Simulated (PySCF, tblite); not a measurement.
# C4H9PSi: changes of charge, part 2 of 4

tblite 0.8.0 and PySCF 2.14.0. Atoms count from 0. Earlier steps stand in the parts before.

## 11. Harmonic vibrations (C4H9PSi+ (doublet), C[Si](C)(C)C#[P+]): PBE0-D3(BJ)/def2-SVP

What the job is given:

```
{"job": {"xc": "PBE0", "basis": "def2-SVP", "d3": "d3bj", "grid": 2, "kind": "hessian"}, "charge": 1, "multiplicity": 2}
C      0.486526    -1.592561     0.743896
Si    -0.119641     0.232775     0.051018
C     -1.297346    -0.069620    -1.343131
C      1.402298     1.233092    -0.271478
C     -0.908930     0.539367     1.660350
P     -1.579305     0.734887     3.073987
H     -0.382896    -2.223877     0.954602
H      1.176453    -1.470855     1.585368
H      0.990899    -1.834452    -0.209901
H     -1.730516     0.894674    -1.657466
H     -0.766554    -0.499116    -2.206996
H     -2.117696    -0.740655    -1.051862
H      2.053450     1.288000     0.612283
H      1.101778     2.257935    -0.547202
H      1.969201     0.810133    -1.115356
```

The log of the run:

```text
coarse grid: 13176 points
cycle   1  E = -787.4462627403  dE =  4.889e-01  |g| = 2.997e-01  |ddm| = 2.712e+00
cycle   2  E = -787.3849492691  dE =  6.131e-02  |g| = 4.212e-01  |ddm| = 7.696e-01
cycle   3  E = -787.4822687777  dE = -9.732e-02  |g| = 1.618e-01  |ddm| = 5.406e-01
cycle   4  E = -787.4991302136  dE = -1.686e-02  |g| = 2.792e-02  |ddm| = 1.759e-01
cycle   5  E = -787.4994215057  dE = -2.913e-04  |g| = 2.286e-02  |ddm| = 5.024e-02
cycle   6  E = -787.4997800702  dE = -3.586e-04  |g| = 4.924e-03  |ddm| = 2.710e-02
cycle   7  E = -787.4998160610  dE = -3.599e-05  |g| = 3.698e-03  |ddm| = 1.061e-02
cycle   8  E = -787.4998417217  dE = -2.566e-05  |g| = 1.136e-03  |ddm| = 1.060e-02
cycle   9  E = -787.4998470101  dE = -5.288e-06  |g| = 5.134e-04  |ddm| = 5.322e-03
final grid: 117032 points
cycle  10  E = -787.5961270733  dE = -1.119e-05  |g| = 6.354e-03  |ddm| = 1.767e-02
cycle  11  E = -787.5960518752  dE =  7.520e-05  |g| = 1.252e-02  |ddm| = 1.717e-02
cycle  12  E = -787.5961473195  dE = -9.544e-05  |g| = 2.730e-03  |ddm| = 1.345e-02
cycle  13  E = -787.5961517660  dE = -4.446e-06  |g| = 3.824e-04  |ddm| = 2.532e-03
cycle  14  E = -787.5961520040  dE = -2.380e-07  |g| = 2.920e-04  |ddm| = 8.172e-04
cycle  15  E = -787.5961523129  dE = -3.089e-07  |g| = 1.551e-04  |ddm| = 1.087e-03
cycle  16  E = -787.5961524777  dE = -1.648e-07  |g| = 8.169e-05  |ddm| = 1.084e-03
cycle  17  E = -787.5961525172  dE = -3.942e-08  |g| = 4.279e-05  |ddm| = 7.112e-04
cycle  18  E = -787.5961525197  dE = -2.530e-09  |g| = 1.992e-05  |ddm| = 1.242e-04
cycle  19  E = -787.5961525202  dE = -5.657e-10  |g| = 7.346e-06  |ddm| = 5.625e-05
cycle  20  E = -787.5961525203  dE = -7.708e-11  |g| = 2.281e-06  |ddm| = 2.178e-05
converged SCF energy = -787.5961525203

mode    cm-1
  1      78.8
  2      95.1
  3     127.1
  4     151.4
  5     157.1
  6     182.6
  7     184.3
  8     197.5
  9     286.5
 10     344.3
 11     373.8
 12     477.2
 13     647.7
 14     666.0
 15     693.5
 16     705.9
 17     737.3
 18     758.6
 19     818.0
 20     867.8
 21    1077.2
 22    1255.2
 23    1269.0
 24    1335.8
 25    1399.4
 26    1401.3
 27    1405.4
 28    1413.4
 29    1422.2
 30    1433.1
 31    3036.4
 32    3058.1
 33    3059.5
 34    3160.9
 35    3162.5
 36    3188.8
 37    3189.2
 38    3209.1
 39    3272.2
ZPE 300.857  H(298)-E 330.504  G(298)-E 207.717 kJ/mol  S 411.83 J/(mol K)
```

It took 14 min on 1 thread of Arm Neoverse V2, shared host; peak memory 2.2 GiB.

Zero-point energy 300.86 kJ/mol (xTB gave 296.06).

## 12. Single point (C4H9PSi): wB97X-D3(BJ)/ma-def2-TZVP

Geometry: PBE0-D3(BJ)/def2-SVP, that of another charge or spin state.

Settings changed since step 11:

```diff
@@ -1,2 +1,2 @@
-{"job": {"xc": "PBE0", "basis": "def2-SVP", "d3": "d3bj", "grid": 2, "kind": "hessian"}, "charge": 1, "multiplicity": 2}
+{"job": {"kind": "sp", "xc": "wB97X", "basis": "ma-def2-TZVP", "d3": "d3bj", "grid": 2}, "charge": 0, "multiplicity": 1}
 C      0.486526    -1.592561     0.743896
```

The log of the run:

```text
coarse grid: 13176 points
cycle   1  E = -788.8468483094  dE =  3.128e-01  |g| = 3.304e-01  |ddm| = 2.813e+00
cycle   2  E = -788.8700951327  dE = -2.325e-02  |g| = 1.819e-01  |ddm| = 6.140e-01
cycle   3  E = -788.8774205796  dE = -7.325e-03  |g| = 5.013e-02  |ddm| = 1.579e-01
cycle   4  E = -788.8778918415  dE = -4.713e-04  |g| = 3.331e-02  |ddm| = 8.238e-02
cycle   5  E = -788.8782001427  dE = -3.083e-04  |g| = 6.918e-03  |ddm| = 2.828e-02
cycle   6  E = -788.8782154003  dE = -1.526e-05  |g| = 1.887e-03  |ddm| = 1.198e-02
cycle   7  E = -788.8782171482  dE = -1.748e-06  |g| = 7.078e-04  |ddm| = 4.535e-03
final grid: 117032 points
cycle   8  E = -788.8665013532  dE = -3.951e-05  |g| = 3.684e-03  |ddm| = 6.295e-02
cycle   9  E = -788.8665002788  dE =  1.074e-06  |g| = 4.370e-03  |ddm| = 6.173e-03
cycle  10  E = -788.8665050441  dE = -4.765e-06  |g| = 7.599e-04  |ddm| = 3.055e-03
cycle  11  E = -788.8665052062  dE = -1.621e-07  |g| = 2.936e-04  |ddm| = 7.342e-04
cycle  12  E = -788.8665052435  dE = -3.733e-08  |g| = 6.808e-05  |ddm| = 3.901e-04
cycle  13  E = -788.8665052508  dE = -7.262e-09  |g| = 3.166e-05  |ddm| = 1.997e-04
converged SCF energy = -788.8665052508
```

Run time: 21 s. Hardware: 1 thread of Arm Neoverse V2, shared host; peak memory 1.3 GiB.

## 13. Single point (C₄H₉PSi+ (doublet), C[Si](C)(C)C#[P+]): wB97X-D3(BJ)/ma-def2-TZVP

Geometry: PBE0-D3(BJ)/def2-SVP.

Settings changed since step 12:

```diff
@@ -1,2 +1,2 @@
-{"job": {"kind": "sp", "xc": "wB97X", "basis": "ma-def2-TZVP", "d3": "d3bj", "grid": 2}, "charge": 0, "multiplicity": 1}
+{"job": {"kind": "sp", "xc": "wB97X", "basis": "ma-def2-TZVP", "d3": "d3bj", "grid": 2}, "charge": 1, "multiplicity": 2}
 C      0.486526    -1.592561     0.743896
```

The log of the run:

```text
final grid: 117032 points
cycle   1  E = -788.5289125466  dE = -1.991e-02  |g| = 1.770e-01  |ddm| = 4.376e-01
cycle   2  E = -788.5244749694  dE =  4.438e-03  |g| = 1.980e-01  |ddm| = 2.598e-01
cycle   3  E = -788.5458357400  dE = -2.136e-02  |g| = 3.107e-02  |ddm| = 1.417e-01
cycle   4  E = -788.5463864688  dE = -5.507e-04  |g| = 8.543e-03  |ddm| = 2.518e-02
cycle   5  E = -788.5465706656  dE = -1.842e-04  |g| = 6.368e-03  |ddm| = 1.787e-02
cycle   6  E = -788.5466739830  dE = -1.033e-04  |g| = 2.659e-03  |ddm| = 1.581e-02
cycle   7  E = -788.5467123370  dE = -3.835e-05  |g| = 1.679e-03  |ddm| = 1.045e-02
cycle   8  E = -788.5467260736  dE = -1.374e-05  |g| = 1.006e-03  |ddm| = 6.429e-03
cycle   9  E = -788.5467324184  dE = -6.345e-06  |g| = 5.845e-04  |ddm| = 4.614e-03
cycle  10  E = -788.5467346882  dE = -2.270e-06  |g| = 2.926e-04  |ddm| = 3.219e-03
cycle  11  E = -788.5467352132  dE = -5.250e-07  |g| = 1.777e-04  |ddm| = 1.454e-03
cycle  12  E = -788.5467353458  dE = -1.326e-07  |g| = 1.184e-04  |ddm| = 5.329e-04
cycle  13  E = -788.5467354213  dE = -7.552e-08  |g| = 6.656e-05  |ddm| = 4.633e-04
cycle  14  E = -788.5467354534  dE = -3.207e-08  |g| = 3.016e-05  |ddm| = 3.445e-04
cycle  15  E = -788.5467354596  dE = -6.218e-09  |g| = 1.775e-05  |ddm| = 1.452e-04
converged SCF energy = -788.5467354596
```

It took 48 s on 1 thread of Arm Neoverse V2, shared host; peak memory 1.5 GiB.

## 14. Single point (C4H9PSi): wB97X-D3(BJ)/ma-def2-TZVP in N,N-dimethylformamide

Geometry: PBE0-D3(BJ)/def2-SVP.

What the job is given:

```
{"job": {"kind": "sp", "xc": "wB97X", "basis": "ma-def2-TZVP", "d3": "d3bj", "grid": 2, "solvent": "N,N-dimethylformamide"}, "charge": 0, "multiplicity": 1}
C      0.582187    -1.644387     0.545542
Si    -0.092083     0.064102     0.150573
C     -1.319645    -0.014010    -1.269444
C      1.304935     1.258311    -0.241178
C     -0.985463     0.696980     1.651561
P     -1.733161     1.226758     2.903963
H     -0.234352    -2.344426     0.779345
H      1.259107    -1.607993     1.412697
H      1.144134    -2.044565    -0.313561
H     -1.745888     0.980016    -1.473559
H     -0.825505    -0.371620    -2.187142
H     -2.148486    -0.699399    -1.035660
H      1.993983     1.348515     0.612390
H      0.911446     2.260740    -0.468891
H      1.880766     0.908206    -1.112951
```

The log of the run:

```text
final grid: 117032 points
cycle   1  E = -788.9009499490  dE = -2.433e-04  |g| = 9.976e-03  |ddm| = 9.814e-02
cycle   2  E = -788.9009629664  dE = -1.302e-05  |g| = 1.009e-02  |ddm| = 3.569e-02
cycle   3  E = -788.9009890129  dE = -2.605e-05  |g| = 1.803e-03  |ddm| = 8.558e-03
cycle   4  E = -788.9009906483  dE = -1.635e-06  |g| = 6.711e-04  |ddm| = 7.513e-03
cycle   5  E = -788.9009908454  dE = -1.971e-07  |g| = 1.365e-04  |ddm| = 3.022e-03
cycle   6  E = -788.9009908530  dE = -7.558e-09  |g| = 4.396e-05  |ddm| = 3.930e-04
converged SCF energy = -788.9009908530
```

Run time: 15 s. Hardware: 1 thread of Arm Neoverse V2, shared host; peak memory 1.5 GiB.

## 15. Single point (C₄H₉PSi+ (doublet), C[Si](C)(C)C#[P+]): wB97X-D3(BJ)/ma-def2-TZVP in N,N-dimethylformamide

Geometry: PBE0-D3(BJ)/def2-SVP.

What the job is given:

```
{"job": {"kind": "sp", "xc": "wB97X", "basis": "ma-def2-TZVP", "d3": "d3bj", "grid": 2, "solvent": "N,N-dimethylformamide"}, "charge": 1, "multiplicity": 2}
C      0.486526    -1.592561     0.743896
Si    -0.119641     0.232775     0.051018
C     -1.297346    -0.069620    -1.343131
C      1.402298     1.233092    -0.271478
C     -0.908930     0.539367     1.660350
P     -1.579305     0.734887     3.073987
H     -0.382896    -2.223877     0.954602
H      1.176453    -1.470855     1.585368
H      0.990899    -1.834452    -0.209901
H     -1.730516     0.894674    -1.657466
H     -0.766554    -0.499116    -2.206996
H     -2.117696    -0.740655    -1.051862
H      2.053450     1.288000     0.612283
H      1.101778     2.257935    -0.547202
H      1.969201     0.810133    -1.115356
```

The log of the run:

```text
final grid: 117032 points
cycle   1  E = -788.6262909962  dE = -5.972e-04  |g| = 1.004e-02  |ddm| = 1.798e-01
cycle   2  E = -788.6263465948  dE = -5.560e-05  |g| = 7.083e-03  |ddm| = 4.742e-02
cycle   3  E = -788.6263755079  dE = -2.891e-05  |g| = 2.391e-03  |ddm| = 9.369e-03
cycle   4  E = -788.6263810313  dE = -5.523e-06  |g| = 1.185e-03  |ddm| = 6.228e-03
cycle   5  E = -788.6263833248  dE = -2.293e-06  |g| = 5.049e-04  |ddm| = 3.284e-03
cycle   6  E = -788.6263847725  dE = -1.448e-06  |g| = 4.924e-04  |ddm| = 1.430e-03
cycle   7  E = -788.6263864349  dE = -1.662e-06  |g| = 3.230e-04  |ddm| = 2.097e-03
cycle   8  E = -788.6263876303  dE = -1.195e-06  |g| = 2.038e-04  |ddm| = 2.351e-03
cycle   9  E = -788.6263881366  dE = -5.063e-07  |g| = 8.099e-05  |ddm| = 2.067e-03
cycle  10  E = -788.6263881963  dE = -5.965e-08  |g| = 3.653e-05  |ddm| = 6.441e-04
cycle  11  E = -788.6263882049  dE = -8.644e-09  |g| = 1.958e-05  |ddm| = 2.153e-04
converged SCF energy = -788.6263882049
```

Wall time 37 s (1 thread of Arm Neoverse V2, shared host); peak memory 1.5 GiB.

## 16. Changes of charge: wB97X-D3(BJ)/ma-def2-TZVP

This step combines the energies above: geometries from PBE0-D3(BJ)/def2-SVP, zero-point and thermal terms from PBE0-D3(BJ)/def2-SVP.

What the job is given:

```
{"job": {"kind": "rx", "dirs": [1], "geom": {"xc": "PBE0", "basis": "def2-SVP", "d3": "d3bj", "grid": 1}, "hess": 1, "level": {"xc": "wB97X", "basis": "ma-def2-TZVP", "d3": "d3bj", "solvents": ["N,N-dimethylformamide"]}}, "charge": 0, "multiplicity": 1}
C      0.582187    -1.644387     0.545542
Si    -0.092083     0.064102     0.150573
C     -1.319645    -0.014010    -1.269444
C      1.304935     1.258311    -0.241178
C     -0.985463     0.696980     1.651561
P     -1.733161     1.226758     2.903963
H     -0.234352    -2.344426     0.779345
H      1.259107    -1.607993     1.412697
H      1.144134    -2.044565    -0.313561
H     -1.745888     0.980016    -1.473559
H     -0.825505    -0.371620    -2.187142
H     -2.148486    -0.699399    -1.035660
H      1.993983     1.348515     0.612390
H      0.911446     2.260740    -0.468891
H      1.880766     0.908206    -1.112951
```

Output (the driver's rows laid out field by field):

```text
ionisation and electron attachment, wB97X-D3(BJ)/ma-def2-TZVP // PBE0-D3(BJ)/def2-SVP

row 1
  change                  oxidation
  charge                  1
  multiplicity            2
  vertical_ev             9.7787
  vertical_s2             0.755
  formula                 C4H9PSi
  smiles                  C[Si](C)(C)C#[P+]
  kept                    yes
  pieces                  1
  point_group             Cs
  adiabatic_electronic_ev 9.5482
  adiabatic_ev            9.4857
  free_energy_ev          9.4236
  s2                      0.782
  bonds_moved             0 1 1.879 2.044; 1 4 1.858 1.818; 1 3 1.879 1.85; 1 2 1.879 1.85
  spin_on                 0 C 0.475; 5 P 0.418
  charge_moved            5 P 0.353; 0 C 0.215
  vertical_back_ev        8.7014
  relaxation_parent_ev    0.8468
  relaxation_ion_ev       0.2304
  reorganisation_ev       1.0772
  solution                solvent N,N-dimethylformamide, absolute_potential_v 7.3477, solvation_parent_kj -8.84, solvation_ion_kj -209.13
```

Wall time 27 min (1 thread of Arm Neoverse V2, shared host); peak memory 1.5 GiB.

Energy taken up on oxidation, or given off on reduction (eV; adiabatic with zero-point energy):

```csv
change,product,vertical,adiabatic,free energy,reorganisation,⟨S²⟩
oxidation (multiplicity 2),C[Si](C)(C)C#[P+],9.78,9.49,9.42,1.08,0.78
```

On oxidation to multiplicity 2 charge changes most on P5 (+0.35 e), C0 (+0.21 e); the spin sits on C0 (0.47), P5 (0.42); the bond C0–Si1 goes from 1.879 to 2.044 Å; the absolute potential is 7.35 V in N,N-dimethylformamide.

## 17. Single point (C4H9PSi): M06/6-31+G*

Geometry: PBE0-D3(BJ)/def2-SVP.

Settings changed since step 16:

```diff
@@ -1,2 +1,2 @@
-{"job": {"kind": "rx", "dirs": [1], "geom": {"xc": "PBE0", "basis": "def2-SVP", "d3": "d3bj", "grid": 1}, "hess": 1, "level": {"xc": "wB97X", "basis": "ma-def2-TZVP", "d3": "d3bj", "solvents": ["N,N-dimethylformamide"]}}, "charge": 0, "multiplicity": 1}
+{"job": {"kind": "sp", "xc": "M06", "basis": "6-31+G*", "grid": 3}, "charge": 0, "multiplicity": 1}
 C      0.582187    -1.644387     0.545542
```

The log of the run:

```text
coarse grid: 55792 points
cycle   1  E = -788.3875866254  dE =  3.419e-01  |g| = 6.080e-01  |ddm| = 3.800e+00
cycle   2  E = -788.1675026301  dE =  2.201e-01  |g| = 1.008e+00  |ddm| = 1.631e+00
cycle   3  E = -788.4446017396  dE = -2.771e-01  |g| = 3.734e-01  |ddm| = 1.353e+00
cycle   4  E = -788.4871743909  dE = -4.257e-02  |g| = 2.589e-02  |ddm| = 3.794e-01
cycle   5  E = -788.4873766208  dE = -2.022e-04  |g| = 1.245e-02  |ddm| = 7.353e-02
cycle   6  E = -788.4874311493  dE = -5.453e-05  |g| = 2.754e-03  |ddm| = 3.573e-02
cycle   7  E = -788.4874335343  dE = -2.385e-06  |g| = 4.910e-04  |ddm| = 6.659e-03
final grid: 183104 points
cycle   8  E = -788.4882289923  dE = -3.277e-06  |g| = 2.677e-03  |ddm| = 2.189e-02
cycle   9  E = -788.4882174016  dE =  1.159e-05  |g| = 6.707e-03  |ddm| = 9.353e-03
cycle  10  E = -788.4882309746  dE = -1.357e-05  |g| = 8.463e-04  |ddm| = 7.084e-03
cycle  11  E = -788.4882311735  dE = -1.989e-07  |g| = 5.091e-05  |ddm| = 8.603e-04
cycle  12  E = -788.4882311748  dE = -1.256e-09  |g| = 2.118e-05  |ddm| = 1.982e-04
converged SCF energy = -788.4882311748
```

Run time: 13 s. Hardware: 1 thread of Arm Neoverse V2, shared host; peak memory 0.83 GiB.

## 18. Single point (C4H9PSi+ (doublet)): M06/6-31+G*

Geometry: PBE0-D3(BJ)/def2-SVP, that of another charge or spin state.

Settings changed since step 17:

```diff
@@ -1,2 +1,2 @@
-{"job": {"kind": "sp", "xc": "M06", "basis": "6-31+G*", "grid": 3}, "charge": 0, "multiplicity": 1}
+{"job": {"kind": "sp", "xc": "M06", "basis": "6-31+G*", "grid": 3}, "charge": 1, "multiplicity": 2}
 C      0.582187    -1.644387     0.545542
```

The log of the run:

```text
final grid: 183104 points
cycle   1  E = -788.0187799256  dE =  8.105e-02  |g| = 4.213e-01  |ddm| = 9.363e-01
cycle   2  E = -787.6824209588  dE =  3.364e-01  |g| = 8.018e-01  |ddm| = 1.602e+00
cycle   3  E = -788.1307850860  dE = -4.484e-01  |g| = 1.101e-01  |ddm| = 1.126e+00
cycle   4  E = -788.1361458740  dE = -5.361e-03  |g| = 8.674e-02  |ddm| = 3.019e-01
cycle   5  E = -788.1416408078  dE = -5.495e-03  |g| = 2.514e-02  |ddm| = 1.463e-01
cycle   6  E = -788.1419798320  dE = -3.390e-04  |g| = 8.030e-03  |ddm| = 3.529e-02
cycle   7  E = -788.1420099535  dE = -3.012e-05  |g| = 5.455e-03  |ddm| = 1.225e-02
cycle   8  E = -788.1420302523  dE = -2.030e-05  |g| = 2.579e-03  |ddm| = 8.835e-03
cycle   9  E = -788.1420357417  dE = -5.489e-06  |g| = 1.155e-03  |ddm| = 4.823e-03
cycle  10  E = -788.1420375186  dE = -1.777e-06  |g| = 3.351e-04  |ddm| = 3.714e-03
cycle  11  E = -788.1420377093  dE = -1.907e-07  |g| = 2.225e-04  |ddm| = 7.500e-04
cycle  12  E = -788.1420379412  dE = -2.319e-07  |g| = 1.210e-04  |ddm| = 1.342e-03
cycle  13  E = -788.1420380511  dE = -1.099e-07  |g| = 7.289e-05  |ddm| = 9.779e-04
cycle  14  E = -788.1420381125  dE = -6.141e-08  |g| = 6.610e-05  |ddm| = 7.246e-04
cycle  15  E = -788.1420381406  dE = -2.807e-08  |g| = 6.187e-05  |ddm| = 3.458e-04
cycle  16  E = -788.1420381820  dE = -4.139e-08  |g| = 6.053e-05  |ddm| = 5.151e-04
cycle  17  E = -788.1420381709  dE =  1.112e-08  |g| = 5.720e-05  |ddm| = 1.464e-04
cycle  18  E = -788.1420382364  dE = -6.555e-08  |g| = 5.975e-05  |ddm| = 8.206e-04
cycle  19  E = -788.1420381548  dE =  8.160e-08  |g| = 5.463e-05  |ddm| = 1.023e-03
cycle  20  E = -788.1420381791  dE = -2.425e-08  |g| = 6.022e-05  |ddm| = 3.143e-04
cycle  21  E = -788.1420380658  dE =  1.132e-07  |g| = 5.856e-05  |ddm| = 1.414e-03
cycle  22  E = -788.1420379193  dE =  1.466e-07  |g| = 6.003e-05  |ddm| = 1.813e-03
cycle  23  E = -788.1420392581  dE = -1.339e-06  |g| = 6.949e-05  |ddm| = 1.713e-02
cycle  24  E = -788.1420396164  dE = -3.583e-07  |g| = 7.209e-05  |ddm| = 4.830e-03
cycle  25  E = -788.1420401144  dE = -4.980e-07  |g| = 9.293e-05  |ddm| = 6.967e-03
cycle  26  E = -788.1420414578  dE = -1.343e-06  |g| = 3.892e-04  |ddm| = 2.247e-02
cycle  27  E = -788.1420421439  dE = -6.862e-07  |g| = 5.705e-04  |ddm| = 1.483e-02
cycle  28  E = -788.1420418590  dE =  2.849e-07  |g| = 5.608e-05  |ddm| = 1.058e-02
cycle  29  E = -788.1420413158  dE =  5.432e-07  |g| = 3.217e-04  |ddm| = 7.433e-03
cycle  30  E = -788.1420436864  dE = -2.371e-06  |g| = 5.302e-04  |ddm| = 5.072e-02
cycle  31  E = -788.1420436942  dE = -7.734e-09  |g| = 1.620e-04  |ddm| = 6.121e-03
cycle  32  E = -788.1420444555  dE = -7.614e-07  |g| = 6.467e-04  |ddm| = 3.805e-02
cycle  33  E = -788.1420446934  dE = -2.379e-07  |g| = 4.534e-04  |ddm| = 2.095e-03
cycle  34  E = -788.1420448832  dE = -1.898e-07  |g| = 2.666e-05  |ddm| = 1.050e-03
cycle  35  E = -788.1420450479  dE = -1.647e-07  |g| = 1.526e-04  |ddm| = 1.345e-02
cycle  36  E = -788.1420450948  dE = -4.684e-08  |g| = 6.177e-05  |ddm| = 3.274e-03
cycle  37  E = -788.1420451025  dE = -7.705e-09  |g| = 1.249e-04  |ddm| = 2.732e-03
cycle  38  E = -788.1420451397  dE = -3.719e-08  |g| = 7.867e-05  |ddm| = 6.452e-03
cycle  39  E = -788.1420451459  dE = -6.264e-09  |g| = 6.150e-05  |ddm| = 5.845e-03
converged SCF energy = -788.1420451459
```

Run time: 99 s. Hardware: 1 thread of Arm Neoverse V2, shared host; peak memory 0.84 GiB.

## 19. Single point (C4H9PSi): M06/6-31+G*

Geometry: PBE0-D3(BJ)/def2-SVP, that of another charge or spin state.

What the job is given:

```
{"job": {"kind": "sp", "xc": "M06", "basis": "6-31+G*", "grid": 3}, "charge": 0, "multiplicity": 1}
C      0.486526    -1.592561     0.743896
Si    -0.119641     0.232775     0.051018
C     -1.297346    -0.069620    -1.343131
C      1.402298     1.233092    -0.271478
C     -0.908930     0.539367     1.660350
P     -1.579305     0.734887     3.073987
H     -0.382896    -2.223877     0.954602
H      1.176453    -1.470855     1.585368
H      0.990899    -1.834452    -0.209901
H     -1.730516     0.894674    -1.657466
H     -0.766554    -0.499116    -2.206996
H     -2.117696    -0.740655    -1.051862
H      2.053450     1.288000     0.612283
H      1.101778     2.257935    -0.547202
H      1.969201     0.810133    -1.115356
```

The log of the run:

```text
coarse grid: 55792 points
cycle   1  E = -788.3601178868  dE =  3.277e-01  |g| = 6.019e-01  |ddm| = 3.891e+00
cycle   2  E = -788.1215602569  dE =  2.386e-01  |g| = 1.030e+00  |ddm| = 1.832e+00
cycle   3  E = -788.4150103031  dE = -2.935e-01  |g| = 3.776e-01  |ddm| = 1.645e+00
cycle   4  E = -788.4589433174  dE = -4.393e-02  |g| = 3.139e-02  |ddm| = 4.171e-01
cycle   5  E = -788.4591960501  dE = -2.527e-04  |g| = 1.873e-02  |ddm| = 9.996e-02
cycle   6  E = -788.4593048647  dE = -1.088e-04  |g| = 4.310e-03  |ddm| = 3.948e-02
cycle   7  E = -788.4593109376  dE = -6.073e-06  |g| = 1.395e-03  |ddm| = 1.078e-02
final grid: 183104 points
cycle   8  E = -788.4602687517  dE = -1.239e-06  |g| = 3.555e-03  |ddm| = 2.187e-02
cycle   9  E = -788.4602470621  dE =  2.169e-05  |g| = 9.181e-03  |ddm| = 1.348e-02
cycle  10  E = -788.4602720894  dE = -2.503e-05  |g| = 1.118e-03  |ddm| = 1.052e-02
cycle  11  E = -788.4602724690  dE = -3.796e-07  |g| = 1.049e-04  |ddm| = 1.487e-03
cycle  12  E = -788.4602724745  dE = -5.489e-09  |g| = 5.108e-05  |ddm| = 2.885e-04
converged SCF energy = -788.4602724745
```

It took 13 s on 1 thread of Arm Neoverse V2, shared host; peak memory 0.84 GiB.

## 20. Single point (C₄H₉PSi+ (doublet), C[Si](C)(C)C#[P+]): M06/6-31+G*

Geometry: PBE0-D3(BJ)/def2-SVP.

Settings changed since step 19:

```diff
@@ -1,2 +1,2 @@
-{"job": {"kind": "sp", "xc": "M06", "basis": "6-31+G*", "grid": 3}, "charge": 0, "multiplicity": 1}
+{"job": {"kind": "sp", "xc": "M06", "basis": "6-31+G*", "grid": 3}, "charge": 1, "multiplicity": 2}
 C      0.486526    -1.592561     0.743896
```

The log of the run:

```text
final grid: 183104 points
cycle   1  E = -788.1031052978  dE =  1.245e-02  |g| = 2.781e-01  |ddm| = 9.007e-01
cycle   2  E = -787.9196771773  dE =  1.834e-01  |g| = 5.900e-01  |ddm| = 1.088e+00
cycle   3  E = -788.1417262862  dE = -2.220e-01  |g| = 1.061e-01  |ddm| = 7.797e-01
cycle   4  E = -788.1492401467  dE = -7.514e-03  |g| = 2.583e-02  |ddm| = 1.642e-01
cycle   5  E = -788.1495348507  dE = -2.947e-04  |g| = 1.514e-02  |ddm| = 5.012e-02
cycle   6  E = -788.1497152581  dE = -1.804e-04  |g| = 4.191e-03  |ddm| = 2.838e-02
cycle   7  E = -788.1497349122  dE = -1.965e-05  |g| = 1.884e-03  |ddm| = 8.436e-03
cycle   8  E = -788.1497460555  dE = -1.114e-05  |g| = 1.020e-03  |ddm| = 7.175e-03
cycle   9  E = -788.1497499990  dE = -3.943e-06  |g| = 6.271e-04  |ddm| = 4.477e-03
cycle  10  E = -788.1497517242  dE = -1.725e-06  |g| = 3.203e-04  |ddm| = 3.244e-03
cycle  11  E = -788.1497523737  dE = -6.495e-07  |g| = 1.355e-04  |ddm| = 2.422e-03
cycle  12  E = -788.1497524839  dE = -1.102e-07  |g| = 1.237e-04  |ddm| = 1.161e-03
cycle  13  E = -788.1497524985  dE = -1.453e-08  |g| = 4.994e-05  |ddm| = 2.302e-04
cycle  14  E = -788.1497525056  dE = -7.126e-09  |g| = 2.452e-05  |ddm| = 2.996e-04
converged SCF energy = -788.1497525056
```

Wall time 39 s (1 thread of Arm Neoverse V2, shared host); peak memory 0.85 GiB.

(Continued in part 3 of 4.)
